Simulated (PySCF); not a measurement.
# CH₆OSi₂: NMR shifts at several levels of theory, part 2 of 2

PySCF 2.14.0. Atoms count from 0.

### 9 Nuclear shieldings: wB97X-D/pcSseg-2

What the job is given:

```
{"job": {"kind": "nmr", "xc": "wB97X-D", "basis": "pcSseg-2", "pop": false}, "charge": 0, "multiplicity": 1}
O      1.484914    -1.665627    -0.071546
C      1.778044    -0.498260    -0.152964
Si     0.407292     0.872259    -0.101965
Si    -1.592550    -0.309766     0.184768
H      2.858279    -0.199517    -0.261065
H      0.466223     1.650849    -1.379984
H      0.713657     1.814857     1.020837
H     -1.795945    -1.229305    -0.973270
H     -1.522999    -1.094919     1.452412
H     -2.746745     0.637939     0.261655
```

Method: GIAO wB97X-D/pcSseg-2 NMR shielding, non-relativistic, gas phase.

The log of the run:

```text
coarse grid: 9144 points
cycle   1  E = -695.7755446325  dE =  7.320e-02  |g| = 8.019e-01  |ddm| = 2.224e+00
cycle   2  E = -695.5731484457  dE =  2.024e-01  |g| = 1.357e+00  |ddm| = 1.190e+00
cycle   3  E = -695.9087759725  dE = -3.356e-01  |g| = 4.219e-02  |ddm| = 8.039e-01
cycle   4  E = -695.9093678936  dE = -5.919e-04  |g| = 2.147e-02  |ddm| = 6.793e-02
cycle   5  E = -695.9094777827  dE = -1.099e-04  |g| = 5.144e-03  |ddm| = 2.393e-02
cycle   6  E = -695.9094891946  dE = -1.141e-05  |g| = 1.423e-03  |ddm| = 1.076e-02
cycle   7  E = -695.9094901899  dE = -9.953e-07  |g| = 3.223e-04  |ddm| = 3.338e-03
final grid: 78504 points
cycle   8  E = -695.9185404659  dE = -8.077e-05  |g| = 3.636e-03  |ddm| = 3.152e-02
cycle   9  E = -695.9185407447  dE = -2.787e-07  |g| = 3.446e-03  |ddm| = 5.174e-03
cycle  10  E = -695.9185425072  dE = -1.763e-06  |g| = 1.100e-03  |ddm| = 1.775e-03
cycle  11  E = -695.9185427213  dE = -2.141e-07  |g| = 1.697e-04  |ddm| = 7.862e-04
cycle  12  E = -695.9185427316  dE = -1.028e-08  |g| = 4.378e-05  |ddm| = 2.856e-04
cycle  13  E = -695.9185427328  dE = -1.256e-09  |g| = 1.773e-05  |ddm| = 1.047e-04
cycle  14  E = -695.9185427331  dE = -2.572e-10  |g| = 4.934e-06  |ddm| = 5.183e-05
converged SCF energy = -695.9185427331

GIAO shielding tensors (ppm)
atom      isotropic    diamagn.    paramagn.     s11        s22        s33       span
  0 O     -597.550     395.025    -992.575  -1637.819   -554.566    399.737   2037.556
  1 C      -67.723     250.177    -317.900   -203.913    -96.264     97.007    300.920
  2 Si     415.149     880.270    -465.121    358.081    424.316    463.049    104.968
  3 Si     452.353     879.630    -427.277    447.341    454.759    454.959      7.618
  4 H       19.027      26.688      -7.661     13.070     19.824     24.186     11.116
  5 H       27.036      29.376      -2.340     24.407     25.718     30.982      6.574
  6 H       27.025      29.398      -2.373     24.377     25.698     31.001      6.624
  7 H       27.694      29.096      -1.402     25.178     25.409     32.496      7.317
  8 H       27.712      29.113      -1.401     25.215     25.431     32.491      7.276
  9 H       27.970      28.628      -0.657     25.151     25.814     32.946      7.794
```

Wall time 26 s (1 thread of Arm Neoverse V2, shared host); peak memory 1.1 GiB.

This run: δ C1 252.1, O0 924.4, Si2 -74.4, Si3 -111.6, H4 12.33, H5 4.33 ppm (means over like atoms).

### 10 NMR shieldings: LC-wPBE/pcSseg-2

Same as in step 9 but for these lines:

```diff
@@ -1,2 +1,2 @@
-{"job": {"kind": "nmr", "xc": "wB97X-D", "basis": "pcSseg-2", "pop": false}, "charge": 0, "multiplicity": 1}
+{"job": {"kind": "nmr", "xc": "LC-wPBE", "basis": "pcSseg-2", "pop": false}, "charge": 0, "multiplicity": 1}
 O      1.484914    -1.665627    -0.071546
```

Level: GIAO LC-wPBE/pcSseg-2 NMR shielding, non-relativistic, gas phase.

The log of the run:

```text
coarse grid: 9144 points
cycle   1  E = -695.5547129210  dE =  6.139e-02  |g| = 8.228e-01  |ddm| = 2.222e+00
cycle   2  E = -695.4288825582  dE =  1.258e-01  |g| = 1.246e+00  |ddm| = 1.026e+00
cycle   3  E = -695.6984415345  dE = -2.696e-01  |g| = 5.234e-02  |ddm| = 6.573e-01
cycle   4  E = -695.6994399532  dE = -9.984e-04  |g| = 2.368e-02  |ddm| = 7.771e-02
cycle   5  E = -695.6996047898  dE = -1.648e-04  |g| = 5.268e-03  |ddm| = 3.148e-02
cycle   6  E = -695.6996215778  dE = -1.679e-05  |g| = 1.462e-03  |ddm| = 1.188e-02
cycle   7  E = -695.6996231966  dE = -1.619e-06  |g| = 4.652e-04  |ddm| = 4.350e-03
final grid: 78504 points
cycle   8  E = -695.7090265105  dE = -7.270e-05  |g| = 5.865e-03  |ddm| = 2.443e-02
cycle   9  E = -695.7090274791  dE = -9.686e-07  |g| = 4.275e-03  |ddm| = 3.038e-03
cycle  10  E = -695.7090294420  dE = -1.963e-06  |g| = 1.412e-03  |ddm| = 2.126e-03
cycle  11  E = -695.7090297618  dE = -3.198e-07  |g| = 1.877e-04  |ddm| = 5.758e-04
cycle  12  E = -695.7090297744  dE = -1.267e-08  |g| = 4.637e-05  |ddm| = 3.307e-04
cycle  13  E = -695.7090297755  dE = -1.034e-09  |g| = 1.675e-05  |ddm| = 9.001e-05
cycle  14  E = -695.7090297756  dE = -1.741e-10  |g| = 2.745e-06  |ddm| = 5.317e-05
converged SCF energy = -695.7090297756

GIAO shielding tensors (ppm)
atom      isotropic    diamagn.    paramagn.     s11        s22        s33       span
  0 O     -597.550     394.154    -991.703  -1659.860   -542.960    410.172   2070.032
  1 C      -71.516     249.864    -321.380   -215.472   -102.155    103.080    318.553
  2 Si     419.344     879.802    -460.458    362.435    429.065    466.532    104.097
  3 Si     457.867     879.306    -421.439    451.598    460.890    461.113      9.515
  4 H       19.126      27.059      -7.933     13.106     19.822     24.451     11.344
  5 H       27.068      29.310      -2.242     24.363     25.754     31.087      6.724
  6 H       27.056      29.330      -2.274     24.335     25.731     31.102      6.768
  7 H       27.713      28.983      -1.270     25.136     25.380     32.622      7.486
  8 H       27.731      28.999      -1.268     25.173     25.403     32.616      7.443
  9 H       27.993      28.600      -0.607     25.079     25.799     33.101      8.022
```

Wall time 33 s (1 thread of Arm Neoverse V2, shared host); peak memory 0.94 GiB.

This run: δ C1 259.8, O0 930.2, Si2 -72.7, Si3 -111.2, H4 12.19, H5 4.25 ppm (means over like atoms).

### 11 Nuclear shieldings: PBE0/STO-3G

Same as in step 10 but for these lines:

```diff
@@ -1,2 +1,2 @@
-{"job": {"kind": "nmr", "xc": "LC-wPBE", "basis": "pcSseg-2", "pop": false}, "charge": 0, "multiplicity": 1}
+{"job": {"kind": "nmr", "xc": "PBE0", "basis": "STO-3G", "pop": true}, "charge": 0, "multiplicity": 1}
 O      1.484914    -1.665627    -0.071546
```

Level: GIAO PBE0/STO-3G NMR shielding, non-relativistic, gas phase.

The log of the run:

```text
coarse grid: 9144 points
cycle   1  E = -687.2290511874  dE = -1.385e-01  |g| = 5.918e-01  |ddm| = 3.626e+00
cycle   2  E = -686.8433956207  dE =  3.857e-01  |g| = 1.373e+00  |ddm| = 2.164e+00
cycle   3  E = -687.3489795840  dE = -5.056e-01  |g| = 7.924e-02  |ddm| = 1.432e+00
cycle   4  E = -687.3506816198  dE = -1.702e-03  |g| = 1.890e-02  |ddm| = 9.753e-02
cycle   5  E = -687.3507839945  dE = -1.024e-04  |g| = 4.965e-03  |ddm| = 2.232e-02
cycle   6  E = -687.3507906074  dE = -6.613e-06  |g| = 2.891e-04  |ddm| = 5.623e-03
final grid: 78504 points
cycle   7  E = -687.3104171144  dE =  8.637e-06  |g| = 7.521e-03  |ddm| = 1.365e-02
cycle   8  E = -687.3103746677  dE =  4.245e-05  |g| = 1.453e-02  |ddm| = 2.250e-02
cycle   9  E = -687.3104328286  dE = -5.816e-05  |g| = 2.909e-04  |ddm| = 1.489e-02
cycle  10  E = -687.3104328640  dE = -3.537e-08  |g| = 1.463e-05  |ddm| = 5.395e-04
cycle  11  E = -687.3104328640  dE = -6.378e-11  |g| = 4.777e-06  |ddm| = 2.737e-05
converged SCF energy = -687.3104328640

GIAO shielding tensors (ppm)
atom      isotropic    diamagn.    paramagn.     s11        s22        s33       span
  0 O     -408.209     385.303    -793.511  -1377.931   -323.299    476.605   1854.536
  1 C       72.808     257.121    -184.313    -25.808     69.075    175.157    200.965
  2 Si     581.465     871.178    -289.712    540.293    588.830    615.274     74.981
  3 Si     602.585     870.307    -267.722    593.430    599.803    614.523     21.093
  4 H       21.177      28.714      -7.538     13.998     24.293     25.240     11.242
  5 H       30.245      31.575      -1.329     26.698     27.848     36.190      9.492
  6 H       30.235      31.586      -1.351     26.686     27.857     36.162      9.476
  7 H       30.863      31.518      -0.655     27.684     28.076     36.830      9.146
  8 H       30.884      31.546      -0.662     27.707     28.108     36.838      9.131
  9 H       31.049      30.539       0.510     27.404     28.381     37.362      9.957
```

Run time: 2 s. Hardware: 1 thread of Arm Neoverse V2, shared host; peak memory 0.48 GiB.

In short: δ C1 161.9, O0 749.9, Si2 -63.9, Si3 -85.0, H4 11.43, H5 2.36 ppm (means over like atoms).

### 12 Nuclear shieldings: PBE0/6-31G

Same as in step 11 but for these lines:

```diff
@@ -1,2 +1,2 @@
-{"job": {"kind": "nmr", "xc": "PBE0", "basis": "STO-3G", "pop": true}, "charge": 0, "multiplicity": 1}
+{"job": {"kind": "nmr", "xc": "PBE0", "basis": "6-31G", "pop": true}, "charge": 0, "multiplicity": 1}
 O      1.484914    -1.665627    -0.071546
```

Method: GIAO PBE0/6-31G NMR shielding, non-relativistic, gas phase.

The log of the run:

```text
coarse grid: 9144 points
cycle   1  E = -695.3090164014  dE =  2.158e-01  |g| = 7.114e-01  |ddm| = 2.820e+00
cycle   2  E = -694.8068179744  dE =  5.022e-01  |g| = 1.702e+00  |ddm| = 2.453e+00
cycle   3  E = -695.4223896650  dE = -6.156e-01  |g| = 3.235e-02  |ddm| = 1.883e+00
cycle   4  E = -695.4225168100  dE = -1.271e-04  |g| = 2.638e-02  |ddm| = 7.417e-02
cycle   5  E = -695.4226953618  dE = -1.786e-04  |g| = 6.937e-03  |ddm| = 2.724e-02
cycle   6  E = -695.4227063241  dE = -1.096e-05  |g| = 1.476e-03  |ddm| = 1.136e-02
cycle   7  E = -695.4227068538  dE = -5.298e-07  |g| = 3.091e-04  |ddm| = 1.956e-03
final grid: 78504 points
cycle   8  E = -695.3733192069  dE =  6.195e-06  |g| = 8.084e-03  |ddm| = 1.062e-02
cycle   9  E = -695.3732708428  dE =  4.836e-05  |g| = 1.749e-02  |ddm| = 1.802e-02
cycle  10  E = -695.3733322986  dE = -6.146e-05  |g| = 4.463e-04  |ddm| = 1.310e-02
cycle  11  E = -695.3733323558  dE = -5.721e-08  |g| = 4.547e-05  |ddm| = 6.642e-04
cycle  12  E = -695.3733323564  dE = -6.419e-10  |g| = 9.450e-06  |ddm| = 8.374e-05
converged SCF energy = -695.3733323564

GIAO shielding tensors (ppm)
atom      isotropic    diamagn.    paramagn.     s11        s22        s33       span
  0 O     -592.939     395.919    -988.858  -1657.384   -518.138    396.705   2054.089
  1 C      -30.583     255.422    -286.004   -151.418    -58.129    117.799    269.217
  2 Si     484.993     882.254    -397.261    416.605    499.928    538.447    121.842
  3 Si     529.186     881.076    -351.891    524.474    529.537    533.546      9.072
  4 H       19.292      26.904      -7.612     12.100     20.470     25.307     13.207
  5 H       28.380      29.584      -1.204     25.489     26.490     33.161      7.671
  6 H       28.378      29.597      -1.220     25.468     26.505     33.160      7.692
  7 H       29.277      29.075       0.202     26.306     26.629     34.897      8.590
  8 H       29.295      29.088       0.206     26.338     26.646     34.901      8.563
  9 H       29.641      28.783       0.858     26.387     26.990     35.546      9.159
```

Wall time 3.8 s (1 thread of Arm Neoverse V2, shared host); peak memory 0.48 GiB.

This run: δ C1 230.1, O0 911.4, Si2 -40.2, Si3 -84.4, H4 13.32, H5 4.23 ppm (means over like atoms).

### 13 Side by side: NMR shifts

Shifts (ppm), means over like atoms, with basis size and wall time:

```tsv
run	C1	H4	H5	H7	O0	Si2	Si3	functions	time
PBE0/pcSseg-2	251.1	12.53	4.38	3.57	922.3	-76.0	-112.9	242	15 s
mPW1PW91/pcSseg-2	250.8	12.47	4.36	3.56	918.9	-74.9	-111.3	242	15 s
WP04/pcSseg-2	249.8	11.79	3.83	3.15	844.5	-63.6	-93.3	242	17 s
B97-2/pcSseg-2	244.9	12.40	4.30	3.52	886.0	-73.7	-108.4	242	19 s
BHandHLYP/pcSseg-2	250.1	12.08	4.15	3.49	921.0	-70.2	-106.0	242	19 s
CAM-B3LYP/pcSseg-2	256.0	12.32	4.27	3.52	926.8	-73.9	-113.3	242	26 s
wB97X-D/pcSseg-2	252.1	12.33	4.33	3.56	924.4	-74.4	-111.6	242	26 s
LC-wPBE/pcSseg-2	259.8	12.19	4.25	3.50	930.2	-72.7	-111.2	242	33 s
PBE0/STO-3G	161.9	11.43	2.36	1.67	749.9	-63.9	-85.0	34	2 s
PBE0/6-31G	230.1	13.32	4.23	3.21	911.4	-40.2	-84.4	56	3.8 s
```

### 14 Outcome

The summary covers parts 1 to 2.

```
                                                              quantity                                             value
                                  rotational constants (main isotopes)                              6.34, 2.78, 2.02 GHz
                                ¹³C shifts against TMS (PBE0/pcSseg-2)                                         251.1 ppm
¹H shifts against TMS (PBE0/pcSseg-2, means over atoms taken as alike)                             12.53, 4.38, 3.57 ppm
                                ¹⁷O shifts against H2O (PBE0/pcSseg-2)                                         922.3 ppm
                               ²⁹Si shifts against TMS (PBE0/pcSseg-2)                                 -76.0, -112.9 ppm
                                              range of the shift of O0                                749.9 to 930.2 ppm
                                         property runs in this session  10, of which 0 failed and 1 gave unsound results
```

In words: Single values in the summary come from the first run of each kind that ended normally (PBE0/pcSseg-2), which need not be the best level. Relaxing lowered the energy by 0.167 eV in 16 steps; the close pair that moved most is Si2–Si3, from 2.261 to 2.341 Å. At PBE0/pcSseg-2: The widest tensor belongs to O0: span 2017 ppm, with a paramagnetic part of -989 ppm. In ppm, O0 moves most: its shift spreads over 180.3 ppm, from 749.9 (PBE0/STO-3G) to 930.2 (LC-wPBE/pcSseg-2). A minimal basis is unusable for shieldings, so that end is no result.
